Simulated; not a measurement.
# Au: structure types compared, part 3 of 4

2 trial structures of Au are relaxed, then compared.

DFT PBE, scalar-relativistic, plane waves, PAW. Earlier steps stand in the parts before.

### Step 7. A loose first relaxation (candidate B)

The input, input.yaml:

```yaml
crystal:
  lattice:
    - [1.5744115977, 0.9089869598, 2.0330835744]
    - [-1.5744115977, 0.9089869598, 2.0330835744]
    - [0.0, -1.8179739195, 2.0330835744]
  atoms:
    - { symbol: Au, position: [0.0, 0.0, 0.0] }
basis:
  ecutwfc: 420
kpoints:
  mp_grid: { grid: [9, 9, 9] }
hamiltonian:
  xc: pbe
scf:
  occupations: { method: gaussian, width: 0.1 }
  lower_state_search: "off"
output:
  forces: true
  stress: true
  eigenvalues: true
relax:
  adjacent_minimum: "off"
  f_tol: 0.04
  max_steps: 70
  cell: { stress_tol: 0.4 }
```

The log of the run:

```text
Warning: RAYON_NUM_THREADS=1 ignored (pool sized by the plan → 1); use --threads N
Engine: dft, x86_64-unknown-linux-gnu
Pseudopotentials: kind: paw
Pseudopotential: Au, paw, valence charge 19, recommended cutoff 420 eV (normal), Au.paw
Functional definition: PBE
  parameter kappa = 0.804
  parameter beta = 0.06672455060314922
  exchange = pbe_x(kappa = kappa, mu = beta*pi^2/3)
  correlation = pbe_c(beta = beta)
Crystal: 1 atoms, lattice volume = 17.458 Å³
Basis set: ecut = 420 eV, 343 PW (Γ), exchange–correlation on 40×40×40 points (8 copies of the dense FFT grid, shifted against one another)
Bands: 14, of which v1, the nominal top of the filled ones, is band 10 counted from 1 (9 counted from 0)
Symmetry: 12 space group operations
Space group: R-3m (ITA 166), of the structure as read, at distance tolerance 2.6e-5 Å
k-points: 85 of 729
Non-local potential: Au, projectors of the file, l = 0: 3, l = 1: 2, l = 2: 2, l = 3: 1
PAW form: soft (Blöchl's): semilocal exchange-correlation on the pseudo side does not see the compensation charge
PAW one-centre angular grid: Au, 590 points (default); XC on 64 Gauss nodes
Initial density: superposition of atomic densities (neutral atoms: chi_scale 0, normalization atom), corrected by the library's trained network
Initial wavefunctions: pseudopotential atomic-orbital guess
Functional: x = pbe(κ = 0.804, μ = 0.2195149727645171), c = pbe(β = 0.06672455060314922)
SCF iter   1: F=—  HF=-13149.187677 eV  |F-HF|=—  |Δ(HF+E_count)|=         —  Δρ=2.41e-3  dr2=3.92e-4  ethr=1.77e-3  ⟨swp⟩=4.6  Hψ=5936  notcnv=0
preconditioner: auto → none  [metal: Δε(μ)=0.101 eV  Ē_g=16.039 eV  σ=0.100 eV  W_gap=0.49  n_scr=6 (ndim 8)  ℏωp=29.5 eV  f_vac=0.000  D(μ)=0.88/eV (n_scr^D=6)  sad-step TF]
SCF iter   2: F=—  HF=-13149.188045 eV  |F-HF|=—  |Δ(HF+E_count)|=   3.69e-4  Δρ=1.21e-3  dr2=6.99e-5  ethr=2.06e-6  ⟨swp⟩=2.1  Hψ=2319  notcnv=0
SCF iter   3: F=—  HF=-13149.188134 eV  |F-HF|=—  |Δ(HF+E_count)|=   8.88e-5  Δρ=2.09e-4  dr2=2.57e-6  ethr=3.68e-7  ⟨swp⟩=2.1  Hψ=1517  notcnv=0
SCF iter   4: F=—  HF=-13149.188138 eV  |F-HF|=—  |Δ(HF+E_count)|=   3.63e-6  Δρ=3.17e-5  dr2=1.24e-7  ethr=1.35e-8  ⟨swp⟩=2.1  Hψ=1664  notcnv=0
iter 5 did not close the SCF: its close was put off for the readings that it lacked (scf_convergence_deferred on its scf_iter line)
SCF iter   5: F=-13149.188138 eV  HF=-13149.188138 eV  |F-HF|=1.27e-9  |Δ(HF+E_count)|=   8.25e-9  Δρ=4.30e-6  dr2=2.75e-9  ethr=6.52e-10  ⟨swp⟩=2.4  Hψ=1991  notcnv=0
SCF iter   6: F=-13149.188138 eV  HF=-13149.188138 eV  |F-HF|=5.46e-12  |Δ(HF+E_count)|=  2.51e-10  Δρ=1.96e-7  dr2=2.63e-12  ethr=1.45e-11  ⟨swp⟩=3.0  Hψ=4085  notcnv=0
SCF 1 converged in 6 iterations: F = -13149.188138 eV  dr2 = 2.63e-12
relax step   1: F+E_penalty+E_count = -13149.18813768 eV  Δ(F+E_penalty+E_count) = +0.000e0 eV  max|allowed force component| = 0.000e0 eV/Å  Δτ_max = 0.0000 Å  P = +11.952 GPa  Ω = 17.458 Å³  (6 SCF iters, dr2 threshold 1.00e-7 eV, accepted)
Crystal: 1 atoms, lattice volume = 19.056 Å³
Basis set: ecut = 420 eV, 367 PW (Γ), exchange–correlation on 40×40×40 points (8 copies of the dense FFT grid, shifted against one another)
Initial density: handed on by an earlier stage of this run
Initial wavefunctions: those handed on with the density
iter 1 solved again at ethr=5.88e-5 eV; its pass at ethr=3.10e-3 eV (dr2=1.12e-2 eV) is discarded
SCF iter   1: F=—  HF=-13149.252596 eV  |F-HF|=—  |Δ(HF+E_count)|=         —  Δρ=7.90e-3  dr2=1.12e-2  ethr=5.88e-5  ⟨swp⟩=1.0  Hψ=8500  notcnv=0
preconditioner: auto → none  [insulator: Δε(μ)=0.186 eV  Ē_g=15.092 eV  σ=0.100 eV  W_gap=0.56  n_scr=6 (ndim 8)  ℏωp=28.2 eV  f_vac=0.000  D(μ)=0.42/eV (n_scr^D=0)  ε∞_Penn≈4.5]
SCF iter   2: F=—  HF=-13149.249716 eV  |F-HF|=—  |Δ(HF+E_count)|=   2.88e-3  Δρ=3.50e-3  dr2=1.03e-3  ethr=5.88e-5  ⟨swp⟩=2.0  Hψ=1621  notcnv=0
SCF iter   3: F=—  HF=-13149.249437 eV  |F-HF|=—  |Δ(HF+E_count)|=   2.79e-4  Δρ=1.44e-3  dr2=1.54e-4  ethr=5.41e-6  ⟨swp⟩=2.6  Hψ=1907  notcnv=0
SCF iter   4: F=—  HF=-13149.249419 eV  |F-HF|=—  |Δ(HF+E_count)|=   1.78e-5  Δρ=3.72e-4  dr2=8.66e-6  ethr=8.11e-7  ⟨swp⟩=1.1  Hψ=1235  notcnv=0
SCF iter   5: F=—  HF=-13149.249402 eV  |F-HF|=—  |Δ(HF+E_count)|=   1.76e-5  Δρ=4.91e-5  dr2=1.17e-7  ethr=4.56e-8  ⟨swp⟩=2.7  Hψ=1856  notcnv=0
SCF iter   6: F=-13149.249402 eV  HF=-13149.249402 eV  |F-HF|=1.35e-10  |Δ(HF+E_count)|=   7.07e-8  Δρ=2.85e-6  dr2=6.13e-10  ethr=5.26e-10  ⟨swp⟩=4.9  Hψ=4901  notcnv=0
SCF 2 converged in 6 iterations: F = -13149.249402 eV  dr2 = 6.13e-10
relax step   2: F+E_penalty+E_count = -13149.24940174 eV  Δ(F+E_penalty+E_count) = -6.126e-2 eV  max|allowed force component| = 0.000e0 eV/Å  Δτ_max = 0.0000 Å  P = -2.061 GPa  Ω = 19.056 Å³  energy of the carried Pulay correction = -6.251e-4 eV  (6 SCF iters, dr2 threshold 1.00e-7 eV, accepted)
Crystal: 1 atoms, lattice volume = 18.704 Å³
Basis set: ecut = 420 eV, 355 PW (Γ), exchange–correlation on 40×40×40 points (8 copies of the dense FFT grid, shifted against one another)
iter 1 solved again at ethr=7.95e-6 eV; its pass at ethr=3.10e-3 eV (dr2=1.51e-3 eV) is discarded
SCF iter   1: F=—  HF=-13149.282276 eV  |F-HF|=—  |Δ(HF+E_count)|=         —  Δρ=3.56e-3  dr2=1.22e-3  ethr=7.95e-6  ⟨swp⟩=2.0  Hψ=9000  notcnv=0
preconditioner: auto → none  [insulator: Δε(μ)=0.220 eV  Ē_g=15.199 eV  σ=0.100 eV  W_gap=0.51  n_scr=6 (ndim 8)  ℏωp=28.5 eV  f_vac=0.000  D(μ)=0.42/eV (n_scr^D=0)  ε∞_Penn≈4.5]
SCF iter   2: F=—  HF=-13149.282078 eV  |F-HF|=—  |Δ(HF+E_count)|=   1.99e-4  Δρ=1.66e-3  dr2=1.60e-4  ethr=6.40e-6  ⟨swp⟩=2.7  Hψ=1734  notcnv=0
SCF iter   3: F=—  HF=-13149.282079 eV  |F-HF|=—  |Δ(HF+E_count)|=   1.31e-6  Δρ=6.17e-4  dr2=3.41e-5  ethr=8.40e-7  ⟨swp⟩=2.6  Hψ=1960  notcnv=0
SCF iter   4: F=—  HF=-13149.282074 eV  |F-HF|=—  |Δ(HF+E_count)|=   4.97e-6  Δρ=1.19e-4  dr2=7.37e-7  ethr=1.80e-7  ⟨swp⟩=2.5  Hψ=1627  notcnv=0
SCF iter   5: F=-13149.282074 eV  HF=-13149.282074 eV  |F-HF|=1.18e-9  |Δ(HF+E_count)|=   3.70e-7  Δρ=6.16e-6  dr2=2.46e-9  ethr=5.26e-10  ⟨swp⟩=5.1  Hψ=5402  notcnv=0
SCF 3 converged in 5 iterations: F = -13149.282074 eV  dr2 = 2.46e-9
relax step   3: F+E_penalty+E_count = -13149.28207427 eV  Δ(F+E_penalty+E_count) = -3.267e-2 eV  max|allowed force component| = 0.000e0 eV/Å  Δτ_max = 0.0000 Å  P = -1.966 GPa  Ω = 18.704 Å³  energy of the carried Pulay correction = -5.473e-4 eV  (5 SCF iters, dr2 threshold 1.00e-7 eV, accepted)
Crystal: 1 atoms, lattice volume = 17.949 Å³
Basis set: ecut = 420 eV, 337 PW (Γ), exchange–correlation on 40×40×40 points (8 copies of the dense FFT grid, shifted against one another)
iter 1 solved again at ethr=2.55e-5 eV; its pass at ethr=3.10e-3 eV (dr2=4.84e-3 eV) is discarded
SCF iter   1: F=—  HF=-13149.334979 eV  |F-HF|=—  |Δ(HF+E_count)|=         —  Δρ=6.66e-3  dr2=4.51e-3  ethr=2.55e-5  ⟨swp⟩=1.4  Hψ=8944  notcnv=0
preconditioner: auto → none  [insulator: Δε(μ)=0.330 eV  Ē_g=15.503 eV  σ=0.100 eV  W_gap=0.90  n_scr=8 (ndim 8)  ℏωp=29.1 eV  f_vac=0.000  D(μ)=0.11/eV (n_scr^D=0)  ε∞_Penn≈4.5]
SCF iter   2: F=—  HF=-13149.333999 eV  |F-HF|=—  |Δ(HF+E_count)|=   9.80e-4  Δρ=2.97e-3  dr2=5.28e-4  ethr=2.37e-5  ⟨swp⟩=2.7  Hψ=1702  notcnv=0
SCF iter   3: F=—  HF=-13149.333953 eV  |F-HF|=—  |Δ(HF+E_count)|=   4.64e-5  Δρ=1.14e-3  dr2=9.78e-5  ethr=2.78e-6  ⟨swp⟩=2.9  Hψ=2070  notcnv=0
SCF iter   4: F=—  HF=-13149.333961 eV  |F-HF|=—  |Δ(HF+E_count)|=   8.57e-6  Δρ=2.08e-4  dr2=2.22e-6  ethr=5.15e-7  ⟨swp⟩=2.5  Hψ=1683  notcnv=0
SCF iter   5: F=-13149.333962 eV  HF=-13149.333962 eV  |F-HF|=2.33e-9  |Δ(HF+E_count)|=   1.10e-6  Δρ=9.26e-6  dr2=4.61e-9  ethr=5.26e-10  ⟨swp⟩=3.5  Hψ=5545  notcnv=0
SCF 4 converged in 5 iterations: F = -13149.333962 eV  dr2 = 4.61e-9
relax step   4: F+E_penalty+E_count = -13149.33396247 eV  Δ(F+E_penalty+E_count) = -5.189e-2 eV  max|allowed force component| = 0.000e0 eV/Å  Δτ_max = 0.0000 Å  P = +0.604 GPa  Ω = 17.949 Å³  energy of the carried Pulay correction = -3.413e-4 eV  (5 SCF iters, dr2 threshold 1.00e-7 eV, accepted)
Crystal: 1 atoms, lattice volume = 17.907 Å³
Basis set: ecut = 420 eV, 339 PW (Γ), exchange–correlation on 40×40×40 points (8 copies of the dense FFT grid, shifted against one another)
iter 1 solved again at ethr=3.08e-6 eV; its pass at ethr=3.10e-3 eV (dr2=5.85e-4 eV) is discarded
SCF iter   1: F=—  HF=-13149.345586 eV  |F-HF|=—  |Δ(HF+E_count)|=         —  Δρ=3.13e-3  dr2=4.40e-4  ethr=3.08e-6  ⟨swp⟩=2.4  Hψ=9145  notcnv=0
preconditioner: auto → none  [insulator: Δε(μ)=0.543 eV  Ē_g=15.536 eV  σ=0.100 eV  W_gap=0.75  n_scr=8 (ndim 8)  ℏωp=29.1 eV  f_vac=0.000  D(μ)=0.07/eV (n_scr^D=0)  ε∞_Penn≈4.5]
SCF iter   2: F=—  HF=-13149.345662 eV  |F-HF|=—  |Δ(HF+E_count)|=   7.65e-5  Δρ=1.56e-3  dr2=1.06e-4  ethr=2.32e-6  ⟨swp⟩=1.0  Hψ=1190  notcnv=0
SCF iter   3: F=—  HF=-13149.345708 eV  |F-HF|=—  |Δ(HF+E_count)|=   4.52e-5  Δρ=4.29e-4  dr2=2.95e-5  ethr=5.56e-7  ⟨swp⟩=2.2  Hψ=1669  notcnv=0
SCF iter   4: F=—  HF=-13149.345691 eV  |F-HF|=—  |Δ(HF+E_count)|=   1.61e-5  Δρ=2.86e-5  dr2=6.13e-8  ethr=5.26e-10  ⟨swp⟩=4.4  Hψ=6290  notcnv=0
SCF iter   5: F=-13149.345692 eV  HF=-13149.345692 eV  |F-HF|=6.73e-10  |Δ(HF+E_count)|=   1.33e-8  Δρ=5.74e-6  dr2=1.82e-9  ethr=3.23e-10  ⟨swp⟩=2.0  Hψ=4065  notcnv=0
SCF 5 converged in 5 iterations: F = -13149.345692 eV  dr2 = 1.82e-9
relax step   5: F+E_penalty+E_count = -13149.34569151 eV  Δ(F+E_penalty+E_count) = -1.173e-2 eV  max|allowed force component| = 0.000e0 eV/Å  Δτ_max = 0.0000 Å  P = -0.375 GPa  Ω = 17.907 Å³  energy of the carried Pulay correction = -3.853e-4 eV  (5 SCF iters, dr2 threshold 1.00e-7 eV, accepted)
Crystal: 1 atoms, lattice volume = 17.883 Å³
iter 1 solved again at ethr=1.33e-7 eV; its pass at ethr=3.10e-3 eV (dr2=2.53e-5 eV) is discarded
SCF iter   1: F=—  HF=-13149.346458 eV  |F-HF|=—  |Δ(HF+E_count)|=         —  Δρ=6.45e-4  dr2=1.89e-5  ethr=1.33e-7  ⟨swp⟩=2.4  Hψ=8840  notcnv=0
preconditioner: auto → none  [insulator: Δε(μ)=0.499 eV  Ē_g=15.551 eV  σ=0.100 eV  W_gap=0.75  n_scr=8 (ndim 8)  ℏωp=29.1 eV  f_vac=0.000  D(μ)=0.07/eV (n_scr^D=0)  ε∞_Penn≈4.5]
SCF iter   2: F=—  HF=-13149.346460 eV  |F-HF|=—  |Δ(HF+E_count)|=   2.52e-6  Δρ=3.22e-4  dr2=4.60e-6  ethr=9.94e-8  ⟨swp⟩=1.0  Hψ=1190  notcnv=0
SCF iter   3: F=—  HF=-13149.346462 eV  |F-HF|=—  |Δ(HF+E_count)|=   1.48e-6  Δρ=4.80e-5  dr2=3.76e-7  ethr=2.42e-8  ⟨swp⟩=2.0  Hψ=1987  notcnv=0
SCF iter   4: F=-13149.346462 eV  HF=-13149.346462 eV  |F-HF|=8.77e-10  |Δ(HF+E_count)|=   1.22e-7  Δρ=7.22e-6  dr2=4.73e-9  ethr=5.26e-10  ⟨swp⟩=5.0  Hψ=5037  notcnv=0
SCF 6 converged in 4 iterations: F = -13149.346462 eV  dr2 = 4.73e-9
relax step   6: F+E_penalty+E_count = -13149.34646170 eV  Δ(F+E_penalty+E_count) = -7.702e-4 eV  max|allowed force component| = 0.000e0 eV/Å  Δτ_max = 0.0000 Å  P = +0.030 GPa  Ω = 17.883 Å³  energy of the carried Pulay correction = -3.631e-4 eV  (4 SCF iters, dr2 threshold 1.00e-7 eV, accepted)
Initial wavefunctions: pseudopotential atomic-orbital guess (no wavefunctions were taken with the density)
iter 1 solved again at ethr=3.51e-7 eV; its pass at ethr=3.10e-3 eV (dr2=6.67e-5 eV) is discarded
SCF iter   1: F=—  HF=-13149.347401 eV  |F-HF|=—  |Δ(HF+E_count)|=         —  Δρ=3.25e-3  dr2=6.70e-5  ethr=3.51e-7  ⟨swp⟩=2.4  Hψ=8751  notcnv=0
preconditioner: auto → none  [insulator: Δε(μ)=0.501 eV  Ē_g=15.552 eV  σ=0.100 eV  W_gap=0.75  n_scr=8 (ndim 8)  ℏωp=29.1 eV  f_vac=0.000  D(μ)=0.07/eV (n_scr^D=0)  ε∞_Penn≈4.5]
SCF iter   2: F=—  HF=-13149.350158 eV  |F-HF|=—  |Δ(HF+E_count)|=   2.76e-3  Δρ=1.62e-3  dr2=1.61e-5  ethr=3.51e-7  ⟨swp⟩=2.3  Hψ=1679  notcnv=0
SCF iter   3: F=—  HF=-13149.351033 eV  |F-HF|=—  |Δ(HF+E_count)|=   8.75e-4  Δρ=3.78e-4  dr2=4.16e-6  ethr=8.48e-8  ⟨swp⟩=2.2  Hψ=1582  notcnv=0
SCF iter   4: F=—  HF=-13149.351067 eV  |F-HF|=—  |Δ(HF+E_count)|=   3.33e-5  Δρ=2.29e-5  dr2=2.34e-8  ethr=2.19e-8  ⟨swp⟩=2.4  Hψ=1768  notcnv=0
SCF iter   5: F=—  HF=-13149.351068 eV  |F-HF|=—  |Δ(HF+E_count)|=   8.52e-7  Δρ=3.05e-6  dr2=5.60e-10  ethr=3.37e-12  ⟨swp⟩=3.4  Hψ=4929  notcnv=0
SCF iter   6: F=-13149.351068 eV  HF=-13149.351068 eV  |F-HF|=1.64e-11  |Δ(HF+E_count)|=   1.22e-9  Δρ=4.30e-7  dr2=7.75e-12  ethr=2.95e-12  ⟨swp⟩=2.0  Hψ=3937  notcnv=0
SCF 7 converged in 6 iterations: F = -13149.351068 eV  dr2 = 7.75e-12
relax step   7: F+E_penalty+E_count = -13149.35106765 eV  Δ(F+E_penalty+E_count) = -4.606e-3 eV  max|allowed force component| = 0.000e0 eV/Å  Δτ_max = 0.0000 Å  P = +0.582 GPa  Ω = 17.883 Å³  stress off target by 1.68e0 GPa  SCF on the basis re-selected at this cell (its energy is not comparable with the rows above)  (6 SCF iters)
basis re-selected at this cell: Δ(F+E_penalty+E_count) = -4.606e-3 eV, ΔP = +0.552 GPa vs the last step (what re-selecting the basis moved, of the pressure what is left beyond the Pulay correction that the steps carried, after the strain that the cell walked since its last selection, with what the two solves' SCF thresholds leave and, on support functions, any second-order correction that the steps lacked; it is no measure of the basis error at this ecutwfc). This SCF's stress stands 1.68e0 GPa from its target on what of the cell is left free (relax.cell.stress_tol is 4.00e-1 GPa) and its largest allowed force component is 0.00e0 eV/Å (relax.f_tol is 4.00e-2 eV/Å): not within both, so this SCF does not close the relaxation
Crystal: 1 atoms, lattice volume = 17.965 Å³
iter 1 solved again at ethr=1.06e-7 eV; its pass at ethr=3.10e-3 eV (dr2=2.01e-5 eV) is discarded
SCF iter   1: F=—  HF=-13149.351953 eV  |F-HF|=—  |Δ(HF+E_count)|=         —  Δρ=5.67e-4  dr2=2.74e-5  ethr=1.06e-7  ⟨swp⟩=2.6  Hψ=8847  notcnv=0
preconditioner: auto → none  [insulator: Δε(μ)=0.543 eV  Ē_g=15.506 eV  σ=0.100 eV  W_gap=0.75  n_scr=8 (ndim 8)  ℏωp=29.1 eV  f_vac=0.000  D(μ)=0.07/eV (n_scr^D=0)  ε∞_Penn≈4.5]
SCF iter   2: F=—  HF=-13149.351951 eV  |F-HF|=—  |Δ(HF+E_count)|=   1.67e-6  Δρ=2.79e-4  dr2=3.97e-6  ethr=1.06e-7  ⟨swp⟩=2.0  Hψ=1613  notcnv=0
SCF iter   3: F=—  HF=-13149.351952 eV  |F-HF|=—  |Δ(HF+E_count)|=   5.58e-7  Δρ=1.26e-4  dr2=8.77e-7  ethr=2.09e-8  ⟨swp⟩=2.4  Hψ=2026  notcnv=0
SCF iter   4: F=-13149.351952 eV  HF=-13149.351952 eV  |F-HF|=6.42e-10  |Δ(HF+E_count)|=   2.91e-7  Δρ=6.21e-6  dr2=2.41e-9  ethr=5.26e-10  ⟨swp⟩=3.1  Hψ=4296  notcnv=0
SCF 8 converged in 4 iterations: F = -13149.351952 eV  dr2 = 2.41e-9
relax step   8: F+E_penalty+E_count = -13149.35195216 eV  Δ(F+E_penalty+E_count) = -8.845e-4 eV  max|allowed force component| = 0.000e0 eV/Å  Δτ_max = 0.0000 Å  P = -0.103 GPa  Ω = 17.965 Å³  energy of the carried Pulay correction = -2.827e-5 eV  (4 SCF iters, dr2 threshold 1.00e-7 eV, accepted)
iter 1 solved again at ethr=3.26e-10 eV; its pass at ethr=3.10e-3 eV (dr2=6.18e-8 eV) is discarded
SCF iter   1: F=—  HF=-13149.351976 eV  |F-HF|=—  |Δ(HF+E_count)|=         —  Δρ=7.55e-5  dr2=3.15e-8  ethr=3.26e-10  ⟨swp⟩=4.0  Hψ=10192  notcnv=0
preconditioner: auto → none  [insulator: Δε(μ)=0.541 eV  Ē_g=15.503 eV  σ=0.100 eV  W_gap=0.75  n_scr=8 (ndim 8)  ℏωp=29.1 eV  f_vac=0.000  D(μ)=0.07/eV (n_scr^D=0)  ε∞_Penn≈4.5]
SCF iter   2: F=—  HF=-13149.351979 eV  |F-HF|=—  |Δ(HF+E_count)|=   2.59e-6  Δρ=3.76e-5  dr2=6.96e-9  ethr=1.66e-10  ⟨swp⟩=1.0  Hψ=1190  notcnv=0
SCF iter   3: F=—  HF=-13149.351980 eV  |F-HF|=—  |Δ(HF+E_count)|=   9.26e-7  Δρ=4.45e-6  dr2=1.20e-9  ethr=3.66e-11  ⟨swp⟩=2.5  Hψ=1641  notcnv=0
SCF iter   4: F=-13149.351980 eV  HF=-13149.351980 eV  |F-HF|=4.84e-10  |Δ(HF+E_count)|=   8.26e-9  Δρ=9.20e-7  dr2=1.10e-11  ethr=3.37e-12  ⟨swp⟩=4.8  Hψ=4382  notcnv=0
SCF 9 converged in 4 iterations: F = -13149.351980 eV  dr2 = 1.10e-11
relax step   9: F+E_penalty+E_count = -13149.35197971 eV  Δ(F+E_penalty+E_count) = -2.755e-5 eV  max|allowed force component| = 0.000e0 eV/Å  Δτ_max = 0.0000 Å  P = -0.105 GPa  Ω = 17.965 Å³  stress off target by 2.57e-1 GPa  SCF on the basis re-selected at this cell (its energy is not comparable with the rows above)  (4 SCF iters)
basis re-selected at this cell: Δ(F+E_penalty+E_count) = -2.755e-5 eV, ΔP = -0.003 GPa vs the last step (what re-selecting the basis moved, of the pressure what is left beyond the Pulay correction that the steps carried, after the strain that the cell walked since its last selection, with what the two solves' SCF thresholds leave and, on support functions, any second-order correction that the steps lacked; it is no measure of the basis error at this ecutwfc). This SCF's stress stands 2.57e-1 GPa from its target on what of the cell is left free (relax.cell.stress_tol is 4.00e-1 GPa) and its largest allowed force component is 0.00e0 eV/Å (relax.f_tol is 4.00e-2 eV/Å): within both
SCF converged after 4 iterations
Free energy (F): -13149.351980 eV
Harris-Foulkes:  -13149.351980 eV  (|F-HF|=4.84e-10)
Internal energy: -13149.351610 eV  (E = F + TS)
E sigma→0 (E₀):  -13149.351795 eV
Entropy (-TS):   -0.000370 eV (-0.370 meV/atom)
Fermi energy:    19.380366 eV
--- Per-component energies (eV) ---
  E_band       = -229.481358
  E_kinetic    = 604.122345
  E_local      = -1782.580465  (includes V_loc(G=0)·N_el)
  E_nonlocal   = 74.377698
  E_hartree    = 755.489129
  E_xc         = -227.669080
  E_vxc        = -274.768576  (∫ρ·V_xc dr)
  E_paw        = -9706.758261  (= ΣΔE_a)
  E_vpaw       = -361.611961  (= ΣTr[D̂ρ^β])
  E_aug_tail   = 0.001386  (compensation charges beyond the density's cutoff)
  E_ewald      = -2866.334361
  E_smearing   = -0.000370  (= −TS)
  E_closure    = 0.000000  (closes the sum)
  Σ components = -13149.351980   (vs F -13149.351980, Δ=0.00e0)
--- Forces (eV/Å), atoms counted from 1 ---
  atom   1  Au     0.00000000     0.00000000     0.00000000
  max |Σ_I F_I| component: 6.16e-32 eV/Å
--- Stress (GPa, compression-positive) ---
       -0.257216       0.000000      -0.000000
        0.000000      -0.257216       0.000000
        0.000000       0.000000       0.198096
  P = ⅓ Tr σ = -0.1054 GPa (-1.054 kbar)
--- Band table (eV; the first three rows and the last of 85) ---
  k-point 0: bands = ["-86.0340", "-37.4015", "-37.4015", "-37.4003", "9.8991", "14.7971", "14.7971", "14.8313", "16.1928", "16.1928", "33.7536", "37.4107", "37.4107", "37.5364"]
  k-point 1: bands = ["-86.0329", "-37.4222", "-37.4046", "-37.4036", "10.3029", "14.6891", "14.9186", "14.9530", "16.1480", "16.1482", "34.0690", "35.2847", "37.8374", "37.9435"]
  k-point 2: bands = ["-86.0303", "-37.4746", "-37.4125", "-37.4118", "11.3425", "14.6159", "15.0573", "15.0969", "16.2521", "16.2563", "31.0851", "34.8187", "38.5593", "38.6493"]
  k-point 84: bands = ["-86.0245", "-37.5721", "-37.4441", "-37.4326", "12.6721", "14.6069", "14.9875", "16.2776", "17.2056", "19.7712", "22.2294", "33.0802", "34.4712", "35.4546"]
--- Relaxed structure (7 steps of the walk, 7 accepted, 2 SCFs on fresh bases) ---
  F+E_penalty+E_count = -13149.35197971 eV   max|allowed force component| = 0.000e0 eV/Å   (the final SCF, on the basis selected at the relaxed cell)
  cell:  # Å, volume = 17.9648 Å³
    - [1.471807870538083, 0.8497486702701978, 2.394030506085359]
    - [-1.471807870538083, 0.8497486702701978, 2.394030506085359]
    - [1.551105780681774e-33, -1.6994973404815188, 2.394030506106257]
  atoms:
    - { symbol: Au, position: [0.0, 0.0, 0.0] }
```

Wall time 9.1 s (1 thread of an x86-64 CPU, shared host); peak memory 0.35 GiB.

Relaxation path:

| step | energy from step 1 (eV/cell) | largest force component (eV/Å) | pressure (GPa) | volume (Å³) |
| --- | --- | --- | --- | --- |
| 1 | 0.0000 | 0.0000 | 11.95 | 17.46 |
| 2 | -0.0613 | 0.0000 | -2.06 | 19.06 |
| 3 | -0.0939 | 0.0000 | -1.97 | 18.70 |
| 4 | -0.1458 | 0.0000 | 0.60 | 17.95 |
| 5 | -0.1576 | 0.0000 | -0.38 | 17.91 |
| 6 | -0.1583 | 0.0000 | 0.03 | 17.88 |
| 7 | -0.1629 | 0.0000 | 0.58 | 17.88 |
| 8 | -0.1638 | 0.0000 | -0.10 | 17.96 |
| 9 | -0.1638 | 0.0000 | -0.11 | 17.96 |

Step 1 is the start. Steps 7, 9 each repeat the geometry before them on a plane-wave basis chosen anew, so the energy can jump there without any move.

Lengths and angles in the start's conventional setting:

|  | before | after | change |
| --- | --- | --- | --- |
| a (Å) | 3.149 | 2.944 | -6.5 % |
| b (Å) | 3.149 | 2.944 | -6.5 % |
| c (Å) | 6.099 | 7.182 | +17.8 % |
| volume (Å³/atom) | 17.46 | 17.96 | +2.9 % |
| shortest distance (Å) | 2.727 | 2.936 | +7.6 % |
| space group (0.01 Å) | R-3m | R-3m | same |

Forces and stress were held to the start's 12 operations: a distortion of lower symmetry was not tested.

[end of part 3 of 4]
